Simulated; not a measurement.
# P (Pm-3m): seeking the equilibrium cell

Aim: the volume at which the pressure of P (Pm-3m) vanishes.

Program: an electronic-structure code. Level of theory: DFT r²SCAN, scalar-relativistic, plane waves, PAW. These are calculated values, not measurements.

The runs add the D3(BJ) dispersion term to the functional named.

## 1. The structure to begin with

Symmetry: Pm-3m, No. 221, cubic system. The conventional cell has a = 2.559 Å, b = 2.559 Å, c = 2.559 Å, α = 90.00°, β = 90.00°, γ = 90.00°. P (site symmetry m-3m) is surrounded by 6 P at 2.56 Å.

Structure file:

```
P
1.0
     2.55857    0.00000    0.00000
     0.00000    2.55857    0.00000
     0.00000    0.00000    2.55857
P
1
Direct
  0.00000 0.00000 0.00000
```

## 2. First run, at the start cell

The input, input.yaml:

```yaml
crystal:
  lattice:
    - [2.5585688, 0.0, 0.0]
    - [0.0, 2.5585688, 0.0]
    - [0.0, 0.0, 2.5585688]
  atoms:
    - { symbol: P, position: [0.0, 0.0, 0.0] }
basis:
  ecutwfc: 420
  ecutrho_ratio: 4
kpoints:
  mp_grid: { grid: [8, 8, 8] }
hamiltonian:
  xc: pbe
  dispersion: d3bj
scf:
  occupations: { method: gaussian, width: 0.05 }
output:
  forces: true
  stress: true
  eigenvalues: true
```

Started as:

```
dft run input.yaml --threads 1 --pin off --max-ram 2560MiB --backend cpu --events-out ev --progress --plain --runs-dir out
```

The log of the run, cut to the lines that bear on the results:

```text
Warning: RAYON_NUM_THREADS=1 ignored (pool sized by the plan → 1); use --threads N
[...]
Pseudopotentials: kind: paw
Pseudopotential: P, paw, valence charge 5, recommended cutoff 420 eV (normal), P.paw
Functional definition: PBE
[...]
Crystal: 1 atoms, lattice volume = 16.749 Å³
Basis set: ecut = 420 eV, 341 PW (Γ), exchange–correlation on 36×36×36 points (8 copies of the dense FFT grid, shifted against one another)
Bands: 7, of which v1, the nominal top of the filled ones, is band 3 counted from 1 (2 counted from 0)
Symmetry: 48 space group operations
Space group: Pm-3m (ITA 221), of the structure as read, at distance tolerance 2.6e-5 Å
k-points: 35 of 512
[...]
SCF iter   1: F=—  HF=-755.882300 eV  |F-HF|=—  |Δ(HF+E_count)|=         —  Δρ=9.74e-4  dr2=9.03e-5  ethr=1.77e-3  ⟨swp⟩=6.3  Hψ=2356  notcnv=0
[...]
SCF iter   6: F=-755.882338 eV  HF=-755.882338 eV  |F-HF|=2.19e-10  |Δ(HF+E_count)|=  9.57e-10  Δρ=1.37e-6  dr2=4.24e-10  ethr=5.69e-11  ⟨swp⟩=3.2  Hψ=1230  notcnv=0
[...]
SCF converged after 6 iterations
Free energy (F): -755.882338 eV
[...]
E sigma→0 (E₀):  -755.881240 eV
Entropy (-TS):   -0.002196 eV (-2.196 meV/atom)
Fermi energy:    8.823012 eV
[...]
--- Forces (eV/Å), atoms counted from 1 ---
  atom   1  P     -0.00000000    -0.00000000     0.00000000
[...]
--- Stress (GPa, compression-positive) ---
      -15.682603       0.000000       0.000000
       -0.000000     -15.682603       0.000000
        0.000000       0.000000     -15.682603
  P = ⅓ Tr σ = -15.6826 GPa (-156.826 kbar)
--- Band table (eV; the first three rows and the last of 35) ---
  k-point 0: bands = ["-6.2102", "13.2357", "13.2357", "13.2357", "15.8561", "15.8561", "21.6210"]
[...]
```

Run time: 0.31 s. Hardware: 1 thread of Intel Xeon 6975P-C (Granite Rapids), shared host; peak memory 0.28 GiB.

In short: volume 16.749 Å³/atom, pressure -15.68 GPa, a metal on this mesh.

## 3. Next volume, run 2

input.yaml, as its differences from that of step 2:

```diff
@@ -2,5 +2,5 @@
   lattice:
-    - [2.5585688, 0.0, 0.0]
-    - [0.0, 2.5585688, 0.0]
-    - [0.0, 0.0, 2.5585688]
+    - [2.4702710162, 0.0, 0.0]
+    - [0.0, 2.4702710162, 0.0]
+    - [0.0, 0.0, 2.4702710162]
   atoms:
```

Started as:

```
dft run input.yaml --threads 1 --pin off --max-ram 2560MiB --backend cpu --events-out ev --progress --plain --runs-dir out
```

The log of the run, cut to the lines that bear on the results:

```text
Warning: RAYON_NUM_THREADS=1 ignored (pool sized by the plan → 1); use --threads N
[...]
[... 3 set-up lines as earlier in the session ...]
[...]
Crystal: 1 atoms, lattice volume = 15.074 Å³
Basis set: ecut = 420 eV, 305 PW (Γ), exchange–correlation on 36×36×36 points (8 copies of the dense FFT grid, shifted against one another)
Bands: 7, of which v1, the nominal top of the filled ones, is band 3 counted from 1 (2 counted from 0)
[... 1 set-up line as earlier in the session ...]
Space group: Pm-3m (ITA 221), of the structure as read, at distance tolerance 2.5e-5 Å
k-points: 35 of 512
[...]
SCF iter   1: F=—  HF=-756.013330 eV  |F-HF|=—  |Δ(HF+E_count)|=         —  Δρ=1.57e-3  dr2=2.16e-4  ethr=1.77e-3  ⟨swp⟩=6.2  Hψ=2326  notcnv=0
[...]
SCF iter   6: F=-756.013382 eV  HF=-756.013382 eV  |F-HF|=3.41e-13  |Δ(HF+E_count)|=  1.26e-10  Δρ=1.81e-7  dr2=4.81e-12  ethr=3.61e-12  ⟨swp⟩=3.1  Hψ=1215  notcnv=0
[...]
SCF converged after 6 iterations
Free energy (F): -756.013382 eV
[...]
E sigma→0 (E₀):  -756.011732 eV
Entropy (-TS):   -0.003300 eV (-3.300 meV/atom)
Fermi energy:    10.356923 eV
[...]
--- Forces (eV/Å), atoms counted from 1 ---
  atom   1  P      0.00000000     0.00000000     0.00000000
[...]
--- Stress (GPa, compression-positive) ---
       -8.542793       0.000000      -0.000000
        0.000000      -8.542793       0.000000
        0.000000       0.000000      -8.542793
  P = ⅓ Tr σ = -8.5428 GPa (-85.428 kbar)
--- Band table (eV; the first three rows and the last of 35) ---
  k-point 0: bands = ["-5.6705", "15.3122", "15.3122", "15.3122", "17.2561", "17.2561", "24.3434"]
[...]
```

It took 0.28 s on 1 thread of Intel Xeon 6975P-C (Granite Rapids), shared host; peak memory 0.28 GiB.

Result: volume 15.074 Å³/atom, pressure -8.54 GPa, metallic.

## 4. Next volume, run 3

input.yaml, as its differences from that of step 3:

```diff
@@ -2,5 +2,5 @@
   lattice:
-    - [2.4702710162, 0.0, 0.0]
-    - [0.0, 2.4702710162, 0.0]
-    - [0.0, 0.0, 2.4702710162]
+    - [2.4029921711, 0.0, 0.0]
+    - [0.0, 2.4029921711, 0.0]
+    - [0.0, 0.0, 2.4029921711]
   atoms:
```

Started as:

```
dft run input.yaml --threads 1 --pin off --max-ram 2560MiB --backend cpu --events-out ev --progress --plain --runs-dir out
```

The log of the run, cut to the lines that bear on the results:

```text
Warning: RAYON_NUM_THREADS=1 ignored (pool sized by the plan → 1); use --threads N
[...]
[... 3 set-up lines as earlier in the session ...]
[...]
Crystal: 1 atoms, lattice volume = 13.876 Å³
Basis set: ecut = 420 eV, 257 PW (Γ), exchange–correlation on 36×36×36 points (8 copies of the dense FFT grid, shifted against one another)
Bands: 7, of which v1, the nominal top of the filled ones, is band 3 counted from 1 (2 counted from 0)
[... 1 set-up line as earlier in the session ...]
Space group: Pm-3m (ITA 221), of the structure as read, at distance tolerance 2.4e-5 Å
k-points: 35 of 512
[...]
SCF iter   1: F=—  HF=-756.045225 eV  |F-HF|=—  |Δ(HF+E_count)|=         —  Δρ=2.39e-3  dr2=4.55e-4  ethr=1.77e-3  ⟨swp⟩=6.3  Hψ=2267  notcnv=0
[...]
SCF iter   6: F=-756.045307 eV  HF=-756.045307 eV  |F-HF|=2.00e-11  |Δ(HF+E_count)|=  1.60e-10  Δρ=5.01e-7  dr2=4.33e-11  ethr=2.58e-12  ⟨swp⟩=3.0  Hψ=1106  notcnv=0
[...]
SCF converged after 6 iterations
Free energy (F): -756.045307 eV
[...]
E sigma→0 (E₀):  -756.043975 eV
Entropy (-TS):   -0.002663 eV (-2.663 meV/atom)
Fermi energy:    11.671543 eV
[...]
--- Forces (eV/Å), atoms counted from 1 ---
  atom   1  P     -0.00000000    -0.00000000     0.00000000
[...]
--- Stress (GPa, compression-positive) ---
        0.804948      -0.000000       0.000000
       -0.000000       0.804948       0.000000
        0.000000       0.000000       0.804948
  P = ⅓ Tr σ = 0.8049 GPa (8.049 kbar)
--- Band table (eV; the first three rows and the last of 35) ---
  k-point 0: bands = ["-5.2162", "17.0736", "17.0736", "17.0736", "18.4393", "18.4393", "26.6435"]
[...]
```

Run time: 0.27 s. Hardware: 1 thread of Intel Xeon 6975P-C (Granite Rapids), shared host; peak memory 0.28 GiB.

Read off: volume 13.876 Å³/atom, pressure 0.80 GPa, a metal on this mesh.

## 5. Next volume, run 4

input.yaml, as its differences from that of step 4:

```diff
@@ -2,5 +2,5 @@
   lattice:
-    - [2.4029921711, 0.0, 0.0]
-    - [0.0, 2.4029921711, 0.0]
-    - [0.0, 0.0, 2.4029921711]
+    - [2.4078318405, 0.0, 0.0]
+    - [0.0, 2.4078318405, 0.0]
+    - [0.0, 0.0, 2.4078318405]
   atoms:
```

Started as:

```
dft run input.yaml --threads 1 --pin off --max-ram 2560MiB --backend cpu --events-out ev --progress --plain --runs-dir out
```

The log of the run, cut to the lines that bear on the results:

```text
Warning: RAYON_NUM_THREADS=1 ignored (pool sized by the plan → 1); use --threads N
[...]
[... 3 set-up lines as earlier in the session ...]
[...]
Crystal: 1 atoms, lattice volume = 13.960 Å³
Basis set: ecut = 420 eV, 257 PW (Γ), exchange–correlation on 36×36×36 points (8 copies of the dense FFT grid, shifted against one another)
Bands: 7, of which v1, the nominal top of the filled ones, is band 3 counted from 1 (2 counted from 0)
[... 2 set-up lines as earlier in the session ...]
k-points: 35 of 512
[...]
SCF iter   1: F=—  HF=-756.045470 eV  |F-HF|=—  |Δ(HF+E_count)|=         —  Δρ=2.34e-3  dr2=4.42e-4  ethr=1.77e-3  ⟨swp⟩=6.3  Hψ=2268  notcnv=0
[...]
SCF iter   6: F=-756.045519 eV  HF=-756.045519 eV  |F-HF|=1.75e-11  |Δ(HF+E_count)|=  3.00e-10  Δρ=4.61e-7  dr2=3.70e-11  ethr=1.04e-12  ⟨swp⟩=3.0  Hψ=1155  notcnv=0
[...]
SCF converged after 6 iterations
Free energy (F): -756.045519 eV
[...]
E sigma→0 (E₀):  -756.044175 eV
Entropy (-TS):   -0.002688 eV (-2.688 meV/atom)
Fermi energy:    11.572459 eV
[...]
--- Forces (eV/Å), atoms counted from 1 ---
  atom   1  P     -0.00000000     0.00000000     0.00000000
[...]
--- Stress (GPa, compression-positive) ---
       -0.016665      -0.000000       0.000000
       -0.000000      -0.016665       0.000000
        0.000000       0.000000      -0.016665
  P = ⅓ Tr σ = -0.0167 GPa (-0.167 kbar)
--- Band table (eV; the first three rows and the last of 35) ---
  k-point 0: bands = ["-5.2503", "16.9413", "16.9413", "16.9413", "18.3506", "18.3506", "26.4711"]
[...]
```

It took 0.28 s on 1 thread of Intel Xeon 6975P-C (Granite Rapids), shared host; peak memory 0.28 GiB.

This gives: volume 13.960 Å³/atom, pressure -0.02 GPa, no gap.

## 6. Another level, run 5

input.yaml, as its differences from that of step 5:

```diff
@@ -8,8 +8,8 @@
 basis:
-  ecutwfc: 420
+  ecutwfc: 500
   ecutrho_ratio: 4
 kpoints:
-  mp_grid: { grid: [8, 8, 8] }
+  mp_grid: { grid: [18, 18, 18] }
 hamiltonian:
-  xc: pbe
+  xc: r2scan
   dispersion: d3bj
```

Started as:

```
dft run input.yaml --threads 1 --pin off --max-ram 2560MiB --backend cpu --events-out ev --progress --plain --runs-dir out
```

The log of the run, cut to the lines that bear on the results:

```text
Warning: the engine holds no damping parameters fitted to this dispersion correction and functional, so the run takes those fitted to r2scan beside the three-body term, which d3bj leaves out (hamiltonian.dispersion, under Limitations)
Warning: RAYON_NUM_THREADS=1 ignored (pool sized by the plan → 1); use --threads N
[...]
[... 1 set-up line as earlier in the session ...]
Pseudopotential: P, paw, valence charge 5, recommended cutoff 500 eV (meta_gga), P.paw
Functional definition: r2SCAN
[...]
Crystal: 1 atoms, lattice volume = 13.960 Å³
Basis set: ecut = 500 eV, 365 PW (Γ), exchange–correlation on 72×72×72 points (64 copies of the dense FFT grid, shifted against one another)
Bands: 7, of which v1, the nominal top of the filled ones, is band 3 counted from 1 (2 counted from 0)
[... 2 set-up lines as earlier in the session ...]
k-points: 220 of 5832
[...]
SCF iter   1: F=—  HF=-759.210498 eV  |F-HF|=—  |Δ(HF+E_count)|=         —  Δρ=5.95e-3  dr2=2.47e-3  dr2_τ=7.09e-3  ethr=1.77e-3  ⟨swp⟩=6.3  Hψ=14913  notcnv=0
[...]
SCF iter   6: F=-759.238111 eV  HF=-759.238111 eV  |F-HF|=1.44e-11  |Δ(HF+E_count)|=   3.26e-8  Δρ=6.27e-7  dr2=5.03e-11  dr2_τ=1.90e-12  ethr=3.96e-10  ⟨swp⟩=4.9  Hψ=8425  notcnv=0
[...]
SCF converged after 6 iterations
Free energy (F): -759.238111 eV
[...]
E sigma→0 (E₀):  -759.237832 eV
Entropy (-TS):   -0.000557 eV (-0.557 meV/atom)
Fermi energy:    11.562316 eV
[...]
--- Forces (eV/Å), atoms counted from 1 ---
  atom   1  P     -0.00000000     0.00000000    -0.00000000
[...]
--- Stress (GPa, compression-positive) ---
        1.640570      -0.000000       0.000000
        0.000000       1.640570       0.000000
        0.000000       0.000000       1.640570
  P = ⅓ Tr σ = 1.6406 GPa (16.406 kbar)
--- Band table (eV; the first three rows and the last of 220) ---
  k-point 0: bands = ["-6.1162", "17.2589", "17.2589", "17.2589", "18.6534", "18.6534", "27.8208"]
[...]
```

Wall time 1.7 s (1 thread of Intel Xeon 6975P-C (Granite Rapids), shared host); peak memory 0.34 GiB.

Read off: volume 13.960 Å³/atom, pressure 1.64 GPa, no gap.

## 7. Volume adjusted, run 6

input.yaml, as its differences from that of step 6:

```diff
@@ -2,5 +2,5 @@
   lattice:
-    - [2.4078318405, 0.0, 0.0]
-    - [0.0, 2.4078318405, 0.0]
-    - [0.0, 0.0, 2.4078318405]
+    - [2.4165782911, 0.0, 0.0]
+    - [0.0, 2.4165782911, 0.0]
+    - [0.0, 0.0, 2.4165782911]
   atoms:
```

Started as:

```
dft run input.yaml --threads 1 --pin off --max-ram 2560MiB --backend cpu --events-out ev --progress --plain --runs-dir out
```

The log of the run, cut to the lines that bear on the results:

```text
Warning: the engine holds no damping parameters fitted to this dispersion correction and functional, so the run takes those fitted to r2scan beside the three-body term, which d3bj leaves out (hamiltonian.dispersion, under Limitations)
Warning: RAYON_NUM_THREADS=1 ignored (pool sized by the plan → 1); use --threads N
[...]
[... 3 set-up lines as earlier in the session ...]
[...]
Crystal: 1 atoms, lattice volume = 14.112 Å³
Basis set: ecut = 500 eV, 365 PW (Γ), exchange–correlation on 72×72×72 points (64 copies of the dense FFT grid, shifted against one another)
Bands: 7, of which v1, the nominal top of the filled ones, is band 3 counted from 1 (2 counted from 0)
[... 2 set-up lines as earlier in the session ...]
k-points: 220 of 5832
[...]
SCF iter   1: F=—  HF=-759.212445 eV  |F-HF|=—  |Δ(HF+E_count)|=         —  Δρ=5.81e-3  dr2=2.41e-3  dr2_τ=6.64e-3  ethr=1.77e-3  ⟨swp⟩=6.3  Hψ=14921  notcnv=0
[...]
SCF iter   6: F=-759.239065 eV  HF=-759.239065 eV  |F-HF|=1.93e-11  |Δ(HF+E_count)|=   2.41e-8  Δρ=6.43e-7  dr2=5.37e-11  dr2_τ=2.03e-12  ethr=2.78e-10  ⟨swp⟩=5.0  Hψ=8480  notcnv=0
[...]
SCF converged after 6 iterations
Free energy (F): -759.239065 eV
[...]
E sigma→0 (E₀):  -759.238793 eV
Entropy (-TS):   -0.000544 eV (-0.544 meV/atom)
Fermi energy:    11.390277 eV
[...]
--- Forces (eV/Å), atoms counted from 1 ---
  atom   1  P     -0.00000000    -0.00000000    -0.00000000
[...]
--- Stress (GPa, compression-positive) ---
        0.309239       0.000000       0.000000
        0.000000       0.309239       0.000000
        0.000000       0.000000       0.309239
  P = ⅓ Tr σ = 0.3092 GPa (3.092 kbar)
--- Band table (eV; the first three rows and the last of 220) ---
  k-point 0: bands = ["-6.1733", "17.0185", "17.0185", "17.0185", "18.4960", "18.4960", "27.4983"]
[...]
```

It took 2.4 s on 1 thread of Intel Xeon 6975P-C (Granite Rapids), shared host; peak memory 0.34 GiB.

Result: volume 14.112 Å³/atom, pressure 0.31 GPa, a metal on this mesh.

## 8. Volume adjusted, run 7

input.yaml, as its differences from that of step 7:

```diff
@@ -2,5 +2,5 @@
   lattice:
-    - [2.4165782911, 0.0, 0.0]
-    - [0.0, 2.4165782911, 0.0]
-    - [0.0, 0.0, 2.4165782911]
+    - [2.4186773778, 0.0, 0.0]
+    - [0.0, 2.4186773778, 0.0]
+    - [0.0, 0.0, 2.4186773778]
   atoms:
```

Started as:

```
dft run input.yaml --threads 1 --pin off --max-ram 2560MiB --backend cpu --events-out ev --progress --plain --runs-dir out
```

The log of the run, cut to the lines that bear on the results:

```text
Warning: the engine holds no damping parameters fitted to this dispersion correction and functional, so the run takes those fitted to r2scan beside the three-body term, which d3bj leaves out (hamiltonian.dispersion, under Limitations)
Warning: RAYON_NUM_THREADS=1 ignored (pool sized by the plan → 1); use --threads N
[...]
[... 3 set-up lines as earlier in the session ...]
[...]
Crystal: 1 atoms, lattice volume = 14.149 Å³
Basis set: ecut = 500 eV, 365 PW (Γ), exchange–correlation on 72×72×72 points (64 copies of the dense FFT grid, shifted against one another)
Bands: 7, of which v1, the nominal top of the filled ones, is band 3 counted from 1 (2 counted from 0)
[... 2 set-up lines as earlier in the session ...]
k-points: 220 of 5832
[...]
SCF iter   1: F=—  HF=-759.212712 eV  |F-HF|=—  |Δ(HF+E_count)|=         —  Δρ=5.79e-3  dr2=2.40e-3  dr2_τ=6.54e-3  ethr=1.77e-3  ⟨swp⟩=6.3  Hψ=14927  notcnv=0
[...]
SCF iter   6: F=-759.239097 eV  HF=-759.239097 eV  |F-HF|=2.86e-11  |Δ(HF+E_count)|=   1.97e-8  Δρ=7.02e-7  dr2=6.30e-11  dr2_τ=2.35e-12  ethr=2.20e-10  ⟨swp⟩=4.9  Hψ=8479  notcnv=0
[...]
SCF converged after 6 iterations
Free energy (F): -759.239097 eV
[...]
E sigma→0 (E₀):  -759.238826 eV
Entropy (-TS):   -0.000543 eV (-0.543 meV/atom)
Fermi energy:    11.350102 eV
[...]
--- Forces (eV/Å), atoms counted from 1 ---
  atom   1  P     -0.00000000     0.00000000     0.00000000
[...]
--- Stress (GPa, compression-positive) ---
       -0.034934       0.000000       0.000000
       -0.000000      -0.034934       0.000000
        0.000000       0.000000      -0.034934
  P = ⅓ Tr σ = -0.0349 GPa (-0.349 kbar)
--- Band table (eV; the first three rows and the last of 220) ---
  k-point 0: bands = ["-6.1870", "16.9612", "16.9612", "16.9612", "18.4584", "18.4584", "27.4215"]
[...]
```

Wall time 1.8 s (1 thread of Intel Xeon 6975P-C (Granite Rapids), shared host); peak memory 0.35 GiB.

In short: volume 14.149 Å³/atom, pressure -0.03 GPa, no gap.

## 9. The runs together

| run | functional | volume (Å³/atom) | pressure (GPa) | energy from the first of its functional (meV/atom) | k mesh |
| --- | --- | --- | --- | --- | --- |
| 1 | PBE | 16.749 | -15.68 | 0.0 | 8×8×8 |
| 2 | PBE | 15.074 | -8.54 | -130.5 | 8×8×8 |
| 3 | PBE | 13.876 | 0.80 | -162.7 | 8×8×8 |
| 4 | PBE | 13.960 | -0.02 | -162.9 | 8×8×8 |
| 5 | r2SCAN | 13.960 | 1.64 | 0.0 | 18×18×18 |
| 6 | r2SCAN | 14.112 | 0.31 | -1.0 | 18×18×18 |
| 7 | r2SCAN | 14.149 | -0.03 | -1.0 | 18×18×18 |

The functional changes along the chain: a cheaper one finds the volume first.

## 10. Results

| quantity | value |
| --- | --- |
| volume | 14.149 Å³/atom |
| pressure | -0.03 GPa |
| conventional cell | a = 2.419 Å, b = 2.419 Å, c = 2.419 Å, α = 90.00°, β = 90.00°, γ = 90.00° |
| gap on the mesh | none (metal) |

**Reading.** The volume went from 16.75 to 14.15 Å³/atom (-15.5 %), where 0.03 GPa is left.
